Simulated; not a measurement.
# KP3: one candidate structure, part 2 of 3

Aim: relax KP3 from this start, A15 type (Pm-3n, No. 223), and see where it ends.

DFT PBE, scalar-relativistic, plane waves, PAW.

**4. The relaxation**

input.yaml reads:

```yaml
crystal:
  lattice:
    - [5.4256123055, 0.0, 0.0]
    - [0.0, 5.4256123055, 0.0]
    - [0.0, 0.0, 5.4256123055]
  atoms:
    - { symbol: K, position: [0.0, 0.0, 0.0] }
    - { symbol: K, position: [0.5, 0.5, 0.5] }
    - { symbol: P, position: [0.0, 0.5, 0.25] }
    - { symbol: P, position: [0.0, 0.5, 0.75] }
    - { symbol: P, position: [0.25, 0.0, 0.5] }
    - { symbol: P, position: [0.75, 0.0, 0.5] }
    - { symbol: P, position: [0.5, 0.75, 0.0] }
    - { symbol: P, position: [0.5, 0.25, 0.0] }
basis:
  ecutwfc: 420
kpoints:
  mp_grid: { grid: [8, 8, 8] }
hamiltonian:
  xc: pbe
scf:
  occupations: { method: gaussian, width: 0.1 }
output:
  forces: true
  stress: true
  eigenvalues: true
  write_density: true
  write_potential: true
  elf: true
  volumetric_format: npy
relax:
  adjacent_minimum: "off"
  f_tol: 0.01
  max_steps: 80
  cell: { stress_tol: 0.05 }
```

Started as:

```
$ dft run input.yaml --threads 1 --pin off --max-ram 2560MiB --backend cpu --events-out ev --progress --plain --runs-dir out
```

The log of the run:

```text
Warning: RAYON_NUM_THREADS=1 ignored (pool sized by the plan → 1); use --threads N
Engine: dft, aarch64-unknown-linux-gnu
Pseudopotentials: kind: paw
Pseudopotential: K, paw, valence charge 9, recommended cutoff 420 eV (normal), K.paw
Pseudopotential: P, paw, valence charge 5, recommended cutoff 420 eV (normal), P.paw
Functional definition: PBE
  parameter kappa = 0.804
  parameter beta = 0.06672455060314922
  exchange = pbe_x(kappa = kappa, mu = beta*pi^2/3)
  correlation = pbe_c(beta = beta)
Crystal: 8 atoms, lattice volume = 159.715 Å³
Basis set: ecut = 420 eV, 3119 PW (Γ), exchange–correlation on 80×80×80 points (8 copies of the dense FFT grid, shifted against one another)
Bands: 32, of which v1, the nominal top of the filled ones, is band 24 counted from 1 (23 counted from 0)
Symmetry: 48 space group operations
Space group: Pm-3n (ITA 223), of the structure as read, at distance tolerance 5.4e-5 Å
k-points: 35 of 512
Non-local potential: K, projectors of the file, l = 0: 3, l = 1: 2, l = 2: 2
Non-local potential: P, projectors of the file, l = 0: 2, l = 1: 2, l = 2: 2
PAW form: soft (Blöchl's): semilocal exchange-correlation on the pseudo side does not see the compensation charge
PAW one-centre angular grid: K, 110 points (default); XC on 64 Gauss nodes
PAW one-centre angular grid: P, 110 points (default); XC on 64 Gauss nodes
Initial density: superposition of atomic densities (neutral atoms: chi_scale 0, normalization atom), corrected by the library's trained network
Initial wavefunctions: pseudopotential atomic-orbital guess
Functional: x = pbe(κ = 0.804, μ = 0.2195149727645171), c = pbe(β = 0.06672455060314922)
SCF iter   1: F=—  HF=-7602.949554 eV  |F-HF|=—  |Δ(HF+E_count)|=         —  Δρ=1.73e-3  dr2=8.67e-3  ethr=1.77e-3  ⟨swp⟩=11.5  Hψ=16914  notcnv=0  defer=84
automatic band count: the SCF goes on with 40 bands, as 32 were too few: the levels above may hold too much charge
preconditioner: auto → Kerker (q_TF=auto, 2.233 Å⁻¹)  [metal: Δε(μ)=0.081 eV  Ē_g=11.359 eV  σ=0.100 eV  W_gap=0.43  n_scr=26 (ndim 8)  ℏωp=19.5 eV  f_vac=0.000  D(μ)=5.69/eV (n_scr^D=32)]
SCF iter   2: F=—  HF=-7602.948995 eV  |F-HF|=—  |Δ(HF+E_count)|=   5.59e-4  Δρ=1.10e-3  dr2=4.01e-3  ethr=1.81e-5  ⟨swp⟩=2.1  Hψ=2151  notcnv=0  defer=99
SCF iter   3: F=—  HF=-7602.948050 eV  |F-HF|=—  |Δ(HF+E_count)|=   9.46e-4  Δρ=2.44e-4  dr2=1.40e-4  ethr=8.36e-6  ⟨swp⟩=2.0  Hψ=1751  notcnv=0  defer=99
SCF iter   4: F=—  HF=-7602.948013 eV  |F-HF|=—  |Δ(HF+E_count)|=   3.64e-5  Δρ=6.17e-5  dr2=6.37e-6  ethr=2.92e-7  ⟨swp⟩=3.0  Hψ=2136  notcnv=0  defer=99
SCF iter   5: F=—  HF=-7602.948030 eV  |F-HF|=—  |Δ(HF+E_count)|=   1.64e-5  Δρ=1.11e-5  dr2=1.61e-7  ethr=1.33e-8  ⟨swp⟩=2.0  Hψ=1854  notcnv=0  defer=99
SCF iter   6: F=-7602.948030 eV  HF=-7602.948030 eV  |F-HF|=3.67e-9  |Δ(HF+E_count)|=   7.70e-8  Δρ=2.09e-6  dr2=3.65e-9  ethr=2.08e-10  ⟨swp⟩=18.2  Hψ=11314  notcnv=0
SCF 1 converged in 6 iterations: F = -7602.948030 eV  dr2 = 3.65e-9
relax step   1: F+E_penalty+E_count = -7602.94802962 eV  Δ(F+E_penalty+E_count) = +0.000e0 eV  max|allowed force component| = 5.378e-17 eV/Å  Δτ_max = 0.0000 Å  P = -0.526 GPa  Ω = 159.715 Å³  (6 SCF iters, dr2 threshold 1.00e-7 eV, accepted)
Crystal: 8 atoms, lattice volume = 157.594 Å³
Basis set: ecut = 420 eV, 3071 PW (Γ), exchange–correlation on 80×80×80 points (8 copies of the dense FFT grid, shifted against one another)
Bands: 40, of which v1, the nominal top of the filled ones, is band 24 counted from 1 (23 counted from 0)
Initial density: handed on by an earlier stage of this run
Initial wavefunctions: those handed on with the density
iter 1 solved again at ethr=1.43e-7 eV; its pass at ethr=3.10e-3 eV (dr2=6.88e-5 eV) is discarded
SCF iter   1: F=—  HF=-7602.950923 eV  |F-HF|=—  |Δ(HF+E_count)|=         —  Δρ=2.12e-4  dr2=1.12e-4  ethr=1.43e-7  ⟨swp⟩=4.2  Hψ=6891  notcnv=0
preconditioner: auto → Kerker (q_TF=auto, 2.238 Å⁻¹)  [metal: Δε(μ)=0.080 eV  Ē_g=11.384 eV  σ=0.100 eV  W_gap=0.43  n_scr=26 (ndim 8)  ℏωp=19.6 eV  f_vac=0.000  D(μ)=5.64/eV (n_scr^D=32)]
SCF iter   2: F=—  HF=-7602.950918 eV  |F-HF|=—  |Δ(HF+E_count)|=   5.03e-6  Δρ=1.32e-4  dr2=4.71e-5  ethr=1.43e-7  ⟨swp⟩=2.1  Hψ=2158  notcnv=0
SCF iter   3: F=—  HF=-7602.950905 eV  |F-HF|=—  |Δ(HF+E_count)|=   1.34e-5  Δρ=2.94e-5  dr2=1.96e-6  ethr=9.82e-8  ⟨swp⟩=2.0  Hψ=2094  notcnv=0
iter 4 did not close the SCF: its close was put off for the readings that it lacked (scf_convergence_deferred on its scf_iter line)
SCF iter   4: F=-7602.950905 eV  HF=-7602.950904 eV  |F-HF|=1.41e-8  |Δ(HF+E_count)|=   3.27e-7  Δρ=6.24e-6  dr2=5.42e-8  ethr=4.08e-9  ⟨swp⟩=3.0  Hψ=2603  notcnv=0
iter 5 did not close the SCF: its close was put off for the readings that it lacked (scf_convergence_deferred on its scf_iter line)
SCF iter   5: F=-7602.950905 eV  HF=-7602.950905 eV  |F-HF|=1.73e-11  |Δ(HF+E_count)|=   1.67e-8  Δρ=9.94e-7  dr2=1.70e-9  ethr=1.13e-10  ⟨swp⟩=2.9  Hψ=2503  notcnv=0
SCF iter   6: F=-7602.950905 eV  HF=-7602.950905 eV  |F-HF|=1.64e-11  |Δ(HF+E_count)|=  3.59e-10  Δρ=2.15e-7  dr2=8.17e-11  ethr=3.54e-12  ⟨swp⟩=12.0  Hψ=9958  notcnv=0
SCF 2 converged in 6 iterations: F = -7602.950905 eV  dr2 = 8.17e-11
relax step   2: F+E_penalty+E_count = -7602.95090450 eV  Δ(F+E_penalty+E_count) = -2.875e-3 eV  max|allowed force component| = 1.076e-16 eV/Å  Δτ_max = 0.0000 Å  P = +0.129 GPa  Ω = 157.594 Å³  energy of the carried Pulay correction = +2.011e-4 eV  (6 SCF iters, dr2 threshold 6.91e-7 eV, accepted)
Crystal: 8 atoms, lattice volume = 158.008 Å³
iter 1 solved again at ethr=5.65e-9 eV; its pass at ethr=3.10e-3 eV (dr2=2.71e-6 eV) is discarded
SCF iter   1: F=—  HF=-7602.951016 eV  |F-HF|=—  |Δ(HF+E_count)|=         —  Δρ=4.15e-5  dr2=4.24e-6  ethr=5.65e-9  ⟨swp⟩=4.0  Hψ=6274  notcnv=0
preconditioner: auto → Kerker (q_TF=auto, 2.237 Å⁻¹)  [metal: Δε(μ)=0.080 eV  Ē_g=11.373 eV  σ=0.100 eV  W_gap=0.43  n_scr=26 (ndim 8)  ℏωp=19.6 eV  f_vac=0.000  D(μ)=5.65/eV (n_scr^D=32)]
SCF iter   2: F=—  HF=-7602.951029 eV  |F-HF|=—  |Δ(HF+E_count)|=   1.31e-5  Δρ=2.60e-5  dr2=1.80e-6  ethr=5.65e-9  ⟨swp⟩=2.0  Hψ=2155  notcnv=0
SCF iter   3: F=—  HF=-7602.951029 eV  |F-HF|=—  |Δ(HF+E_count)|=   4.88e-7  Δρ=5.76e-6  dr2=7.32e-8  ethr=3.74e-9  ⟨swp⟩=2.0  Hψ=2085  notcnv=0
iter 4 did not close the SCF: its close was put off for the readings that it lacked (scf_convergence_deferred on its scf_iter line)
SCF iter   4: F=-7602.951029 eV  HF=-7602.951029 eV  |F-HF|=5.31e-10  |Δ(HF+E_count)|=   1.06e-8  Δρ=1.18e-6  dr2=1.97e-9  ethr=1.53e-10  ⟨swp⟩=3.0  Hψ=2531  notcnv=0
iter 5 did not close the SCF: its close was put off for the readings that it lacked (scf_convergence_deferred on its scf_iter line)
SCF iter   5: F=-7602.951029 eV  HF=-7602.951029 eV  |F-HF|=9.09e-12  |Δ(HF+E_count)|=  6.68e-10  Δρ=1.90e-7  dr2=6.49e-11  ethr=4.10e-12  ⟨swp⟩=2.9  Hψ=2310  notcnv=0
SCF iter   6: F=-7602.951029 eV  HF=-7602.951029 eV  |F-HF|=9.09e-13  |Δ(HF+E_count)|=  1.82e-11  Δρ=4.26e-8  dr2=3.39e-12  ethr=1.00e-12  ⟨swp⟩=10.8  Hψ=9087  notcnv=0
SCF 3 converged in 6 iterations: F = -7602.951029 eV  dr2 = 3.39e-12
relax step   3: F+E_penalty+E_count = -7602.95102863 eV  Δ(F+E_penalty+E_count) = -1.241e-4 eV  max|allowed force component| = 8.963e-17 eV/Å  Δτ_max = 0.0000 Å  P = -0.002 GPa  Ω = 158.008 Å³  energy of the carried Pulay correction = +1.617e-4 eV  (6 SCF iters, accepted)
Initial wavefunctions: pseudopotential atomic-orbital guess (no wavefunctions were taken with the density)
iter 1 solved again at ethr=1.69e-8 eV; its pass at ethr=3.10e-3 eV (dr2=8.10e-6 eV) is discarded
SCF iter   1: F=—  HF=-7602.950867 eV  |F-HF|=—  |Δ(HF+E_count)|=         —  Δρ=6.24e-6  dr2=5.91e-9  ethr=1.69e-8  ⟨swp⟩=5.0  Hψ=14337  notcnv=0
SCF iter   2: F=—  HF=-7602.950880 eV  |F-HF|=—  |Δ(HF+E_count)|=   1.31e-5  Δρ=3.28e-6  dr2=1.62e-9  ethr=1.23e-11  ⟨swp⟩=3.3  Hψ=2692  notcnv=0
iter 3 did not close the SCF: its close was put off for the readings that it lacked (scf_convergence_deferred on its scf_iter line)
SCF iter   3: F=-7602.950880 eV  HF=-7602.950880 eV  |F-HF|=7.55e-11  |Δ(HF+E_count)|=   1.78e-8  Δρ=2.07e-7  dr2=1.05e-11  ethr=3.38e-12  ⟨swp⟩=2.1  Hψ=2197  notcnv=0
iter 4 did not close the SCF: its close was put off for the readings that it lacked (scf_convergence_deferred on its scf_iter line)
SCF iter   4: F=-7602.950880 eV  HF=-7602.950880 eV  |F-HF|=9.09e-12  |Δ(HF+E_count)|=  6.73e-11  Δρ=6.86e-8  dr2=1.33e-12  ethr=1.00e-12  ⟨swp⟩=1.7  Hψ=1462  notcnv=0
iter 5 did not close the SCF: its close was put off for the readings that it lacked (scf_convergence_deferred on its scf_iter line)
SCF iter   5: F=-7602.950880 eV  HF=-7602.950880 eV  |F-HF|=1.82e-12  |Δ(HF+E_count)|=  1.00e-11  Δρ=5.94e-9  dr2=2.89e-14  ethr=1.00e-12  ⟨swp⟩=1.5  Hψ=1483  notcnv=0
iter 6 did not close the SCF: its close was put off for the readings that it lacked (scf_convergence_deferred on its scf_iter line)
SCF iter   6: F=-7602.950880 eV  HF=-7602.950880 eV  |F-HF|=0.00e0  |Δ(HF+E_count)|=  1.82e-12  Δρ=2.32e-9  dr2=4.63e-15  ethr=1.00e-12  ⟨swp⟩=1.5  Hψ=1453  notcnv=0
SCF iter   7: F=-7602.950880 eV  HF=-7602.950880 eV  |F-HF|=1.82e-12  |Δ(HF+E_count)|=    0.00e0  Δρ=8.46e-10  dr2=5.84e-16  ethr=1.00e-12  ⟨swp⟩=6.8  Hψ=5757  notcnv=0
SCF 4 converged in 7 iterations: F = -7602.950880 eV  dr2 = 5.84e-16
relax step   4: F+E_penalty+E_count = -7602.95088000 eV  Δ(F+E_penalty+E_count) = +1.486e-4 eV  max|allowed force component| = 1.318e-16 eV/Å  Δτ_max = 0.0000 Å  P = -0.005 GPa  Ω = 158.008 Å³  stress off target by 4.64e-3 GPa  SCF on the basis re-selected at this cell (its energy is not comparable with the rows above)  (7 SCF iters)
basis re-selected at this cell: Δ(F+E_penalty+E_count) = +1.486e-4 eV, ΔP = -0.002 GPa vs the last step (what re-selecting the basis moved, of the pressure what is left beyond the Pulay correction that the steps carried, after the strain that the cell walked since its last selection, with what the two solves' SCF thresholds leave and, on support functions, any second-order correction that the steps lacked; it is no measure of the basis error at this ecutwfc). This SCF's stress stands 4.64e-3 GPa from its target on what of the cell is left free (relax.cell.stress_tol is 5.00e-2 GPa) and its largest allowed force component is 1.32e-16 eV/Å (relax.f_tol is 1.00e-2 eV/Å): within both
SCF converged after 7 iterations
Free energy (F): -7602.950880 eV
Harris-Foulkes:  -7602.950880 eV  (|F-HF|=1.82e-12)
Internal energy: -7602.922627 eV  (E = F + TS)
E sigma→0 (E₀):  -7602.936753 eV
Entropy (-TS):   -0.028253 eV (-3.532 meV/atom)
Fermi energy:    7.246150 eV
--- Per-component energies (eV) ---
  E_band       = -77.983170
  E_kinetic    = 913.848494
  E_local      = -1229.126232  (includes V_loc(G=0)·N_el)
  E_nonlocal   = 228.663926
  E_hartree    = 397.375791
  E_xc         = -629.795995
  E_vxc        = -682.598854  (∫ρ·V_xc dr)
  E_paw        = -4979.720058  (= ΣΔE_a)
  E_vpaw       = -103.522100  (= ΣTr[D̂ρ^β])
  E_aug_tail   = 0.000015  (compensation charges beyond the density's cutoff)
  E_ewald      = -2304.168567
  E_smearing   = -0.028253  (= −TS)
  E_closure    = -0.000000  (closes the sum)
  Σ components = -7602.950880   (vs F -7602.950880, Δ=0.00e0)
--- Forces (eV/Å), atoms counted from 1 ---
  atom   1  K      0.00000000     0.00000000     0.00000000
  atom   2  K     -0.00000000     0.00000000     0.00000000
  atom   3  P      0.00000000    -0.00000000    -0.00000000
  atom   4  P      0.00000000     0.00000000     0.00000000
  atom   5  P     -0.00000000     0.00000000    -0.00000000
  atom   6  P      0.00000000    -0.00000000     0.00000000
  atom   7  P     -0.00000000    -0.00000000    -0.00000000
  atom   8  P      0.00000000     0.00000000     0.00000000
  max |Σ_I F_I| component: 4.63e-17 eV/Å
--- Stress (GPa, compression-positive) ---
       -0.004642      -0.000000       0.000000
       -0.000000      -0.004642      -0.000000
        0.000000      -0.000000      -0.004642
  P = ⅓ Tr σ = -0.0046 GPa (-0.046 kbar)
--- Band table (eV; the first three rows and the last of 35) ---
  k-point 0: bands = ["-21.7448", "-21.7298", "-5.6457", "-5.6457", "-5.6457", "-5.4454", "-5.4454", "-5.4454", "-5.0640", "-2.9438", "-2.9438", "-0.4112", "-0.4112", "-0.4112", "2.8448", "2.8448", "3.8543", "4.0561", "4.0561", "4.0561", "5.7921", "5.7921", "5.7921", "7.8474", "7.8474", "7.8474", "8.1815", "8.1815", "8.1815", "12.6305", "12.6305", "12.6305", "13.5907", "13.5907", "13.5907", "13.7661", "13.8245", "14.6839", "14.7487", "14.7487"]
  k-point 1: bands = ["-21.7441", "-21.7303", "-5.6866", "-5.6360", "-5.6360", "-5.5958", "-5.4507", "-5.4507", "-4.8468", "-2.9534", "-2.8812", "-0.6257", "-0.4255", "-0.4255", "2.7951", "2.8748", "3.9490", "3.9490", "3.9568", "4.4853", "5.8530", "5.9388", "5.9388", "7.5740", "7.9624", "7.9624", "8.0277", "8.1133", "8.1133", "11.8967", "12.6055", "12.6055", "13.0518", "13.7778", "13.7778", "14.0146", "14.0554", "14.8099", "15.1122", "15.2095"]
  k-point 2: bands = ["-21.7422", "-21.7316", "-5.7821", "-5.7813", "-5.6094", "-5.6094", "-5.4668", "-5.4668", "-4.4639", "-3.0304", "-2.6987", "-1.0943", "-0.4602", "-0.4602", "2.6766", "2.9353", "3.7441", "3.7441", "4.6158", "5.1912", "6.0334", "6.2341", "6.2341", "6.9471", "7.6450", "7.9420", "7.9420", "8.2930", "8.2930", "10.5088", "12.4711", "12.5446", "12.5446", "14.2823", "14.2823", "14.3669", "14.6567", "14.7789", "14.8735", "14.8735"]
  k-point 34: bands = ["-21.7345", "-21.7345", "-5.7474", "-5.7474", "-5.7474", "-5.7474", "-5.7474", "-5.7474", "-2.2404", "-2.2404", "-2.2404", "-2.2404", "-2.2404", "-2.2404", "3.4671", "3.4671", "6.4268", "6.4268", "6.4268", "6.4268", "6.4268", "6.4268", "7.3845", "7.3845", "7.3845", "7.3845", "7.3845", "7.3845", "7.4364", "7.4364", "7.4364", "7.4364", "14.5070", "14.5070", "14.5070", "14.5070", "14.5070", "14.5070", "15.7839", "15.7839"]
--- Relaxed structure (3 steps of the walk, 3 accepted, 1 SCFs on fresh bases) ---
  F+E_penalty+E_count = -7602.95088000 eV   max|allowed force component| = 1.318e-16 eV/Å   (the final SCF, on the basis selected at the relaxed cell)
  cell:  # Å, volume = 158.0080 Å³
    - [5.406211769362583, 8.50619058771029e-34, 1.2839532962581572e-34]
    - [4.012354050806741e-34, 5.406211769362583, 0.0]
    - [1.925929944387236e-34, 0.0, 5.406211769362583]
  atoms:
    - { symbol: K, position: [-3.67911680355937e-35, 2.572435233644486e-35, 4.6220060346223364e-37] }
    - { symbol: K, position: [0.5, 0.5, 0.5] }
    - { symbol: P, position: [2.213016489377168e-34, 0.5, 0.25] }
    - { symbol: P, position: [1.917208103161339e-34, 0.5, 0.7500000000000001] }
    - { symbol: P, position: [0.25, 1.6031716806464695e-34, 0.5] }
    - { symbol: P, position: [0.7500000000000001, -9.407804408096577e-35, 0.5] }
    - { symbol: P, position: [0.5, 0.7500000000000001, 3.8917290811519957e-35] }
    - { symbol: P, position: [0.5, 0.25, -2.0244386431645778e-35] }
```

It took 73 s on 1 thread of Arm Neoverse V1, shared host; peak memory 0.48 GiB.

Relaxation path:

| step | energy from step 1 (eV/cell) | largest force component (eV/Å) | pressure (GPa) | volume (Å³) |
| --- | --- | --- | --- | --- |
| 1 | 0.0000 | 0.0000 | -0.53 | 159.72 |
| 2 | -0.0029 | 0.0000 | 0.13 | 157.59 |
| 3 | -0.0030 | 0.0000 | 0.00 | 158.01 |
| 4 | -0.0029 | 0.0000 | 0.00 | 158.01 |

Step 1 is the start. Step 4 repeats the geometry before it on a plane-wave basis chosen anew for that cell, so its energy need not be comparable with the rows above.

|  | before | after | change |
| --- | --- | --- | --- |
| a (Å) | 5.426 | 5.406 | -0.4 % |
| b (Å) | 5.426 | 5.406 | -0.4 % |
| c (Å) | 5.426 | 5.406 | -0.4 % |
| volume (Å³/atom) | 19.96 | 19.75 | -1.1 % |
| shortest distance (Å) | 2.713 | 2.703 | -0.4 % |
| space group (0.01 Å) | Pm-3n | Pm-3n | same |

Forces and stress were held to the start's 48 operations: a distortion of lower symmetry was not tested.

Density in a lattice plane of the grid's cell (edges 5.41 and 5.41 Å, at 0.000 of the third edge), which holds K and P.

Values in e/Å³, 12 rows by 12 columns:
```
3.47 2.20 0.47 0.09 0.12 0.20 0.24 0.20 0.12 0.09 0.47 2.20
0.79 0.47 0.15 0.08 0.09 0.12 0.13 0.12 0.09 0.08 0.15 0.47
0.12 0.12 0.14 0.16 0.14 0.10 0.09 0.10 0.14 0.16 0.14 0.12
0.14 0.21 0.39 0.50 0.39 0.20 0.13 0.20 0.39 0.50 0.39 0.21
0.25 0.42 0.63 0.47 0.62 0.41 0.24 0.41 0.62 0.47 0.63 0.42
0.32 0.54 0.45 0.03 0.45 0.54 0.32 0.54 0.45 0.03 0.45 0.54
0.25 0.42 0.63 0.47 0.62 0.41 0.24 0.41 0.62 0.47 0.63 0.42
0.14 0.21 0.39 0.50 0.39 0.20 0.13 0.20 0.39 0.50 0.39 0.21
0.12 0.12 0.14 0.16 0.14 0.10 0.09 0.10 0.14 0.16 0.14 0.12
0.79 0.47 0.15 0.08 0.09 0.12 0.13 0.12 0.09 0.08 0.15 0.47
3.47 2.20 0.47 0.09 0.12 0.20 0.24 0.20 0.12 0.09 0.47 2.20
4.13 3.47 0.79 0.12 0.14 0.25 0.32 0.25 0.14 0.12 0.79 3.47
```
Columns run along the first of these edges and rows up along the second, over one cell in 12 and 12 even steps from the bottom left corner. Atoms in the plane (fractional): K at (1.00, 0.00), P at (0.25, 0.50), P at (0.75, 0.50).

ELF in the same plane.

Ten even steps from ' ' (0.02) to '@' (0.86):
```
%%%%@@@@##::    ::--==++++++==--::    ::##@@@@%%
@@@@@@%%++..    ..::--======--::..    ..++%%@@@@
@@@@##++..      ....::::::::::....      ..++##@@
==--::..    ..........................    ..::--
      ..::==++==--::..      ..::--==++==::..    
....--++##%%%%%%##++--......--++##%%%%%%##++--..
--==**%%@@@@@@@@@@%%++--::--++%%@@@@@@@@@@%%**==
++**%%@@%%##**##%%@@##++==++##@@%%##**##%%@@%%**
**##%%%%++..  ..++%%%%##++##%%%%++..  ..++%%%%##
**##@@%%::      ::%%@@##**##@@%%::      ::%%@@##
**##%%%%++..  ..++%%%%##++##%%%%++..  ..++%%%%##
++**%%@@%%##**##%%@@##++==++##@@%%##**##%%@@%%**
--==**%%@@@@@@@@@@%%++--::--++%%@@@@@@@@@@%%**==
....--++##%%%%%%##++--......--++##%%%%%%##++--..
      ..::==++==--::..      ..::--==++==::..    
==--::..    ..........................    ..::--
@@@@##++..      ....::::::::::....      ..++##@@
@@@@@@%%++..    ..::--======--::..    ..++%%@@@@
%%%%@@@@##::    ::--==++++++==--::    ::##@@@@%%
++##@@@@%%--    ::==++******++==::    --%%@@@@##
```
Columns run along the first of these edges and rows up along the second, over one cell in 24 and 20 even steps from the bottom left corner. Atoms in the plane (fractional): K at (1.00, 0.00), P at (0.25, 0.50), P at (0.75, 0.50).

Both are smooth fields of the valence electrons: close to the nuclei they are not physical.

Maxima of ELF outside the ion cores: 0.86 in the shell around P, 0.8 Å from P.

**5. Reference for the rattle test**

input.yaml reads:

```yaml
crystal:
  lattice:
    - [5.4062117694, 0.0, 0.0]
    - [0.0, 5.4062117694, 0.0]
    - [0.0, 0.0, 5.4062117694]
  atoms:
    - { symbol: K, position: [0.0, 0.0, 0.0] }
    - { symbol: K, position: [0.5, 0.5, 0.5] }
    - { symbol: P, position: [0.0, 0.5, 0.25] }
    - { symbol: P, position: [0.0, 0.5, 0.75] }
    - { symbol: P, position: [0.25, 0.0, 0.5] }
    - { symbol: P, position: [0.75, 0.0, 0.5] }
    - { symbol: P, position: [0.5, 0.75, 0.0] }
    - { symbol: P, position: [0.5, 0.25, 1.0] }
basis:
  ecutwfc: 420
kpoints:
  mp_grid: { grid: [4, 4, 4] }
hamiltonian:
  xc: pbe
scf:
  occupations: { method: gaussian, width: 0.1 }
output:
  forces: true
  stress: true
  eigenvalues: true
```

Started as:

```
$ dft run input.yaml --threads 1 --pin off --max-ram 2560MiB --backend cpu --events-out ev --progress --plain --runs-dir out
```

The log of the run, cut to the lines that bear on the results:

```text
[...]
SCF converged after 6 iterations
Free energy (F): -7602.780185 eV
[...]
E sigma→0 (E₀):  -7602.758800 eV
Entropy (-TS):   -0.042770 eV (-5.346 meV/atom)
Fermi energy:    7.349475 eV
[...]
--- Forces (eV/Å), atoms counted from 1 ---
  atom   1  K      0.00000000     0.00000000     0.00000000
  atom   2  K      0.00000000    -0.00000000    -0.00000000
  atom   3  P     -0.00000000     0.00000000     0.00000000
[...]
  atom   5  P     -0.00000000     0.00000000     0.00000000
  atom   6  P      0.00000000     0.00000000     0.00000000
  atom   7  P     -0.00000000    -0.00000000     0.00000000
  atom   8  P      0.00000000     0.00000000     0.00000000
[...]
--- Stress (GPa, compression-positive) ---
        0.352364       0.000000       0.000000
        0.000000       0.352364       0.000000
        0.000000       0.000000       0.352364
  P = ⅓ Tr σ = 0.3524 GPa (3.524 kbar)
--- Band table (eV; the first three rows and the last of 10) ---
[...]
```

Run time: 5.5 s. Hardware: 1 thread of Arm Neoverse V1, shared host; peak memory 0.37 GiB.

[end of part 2 of 3]
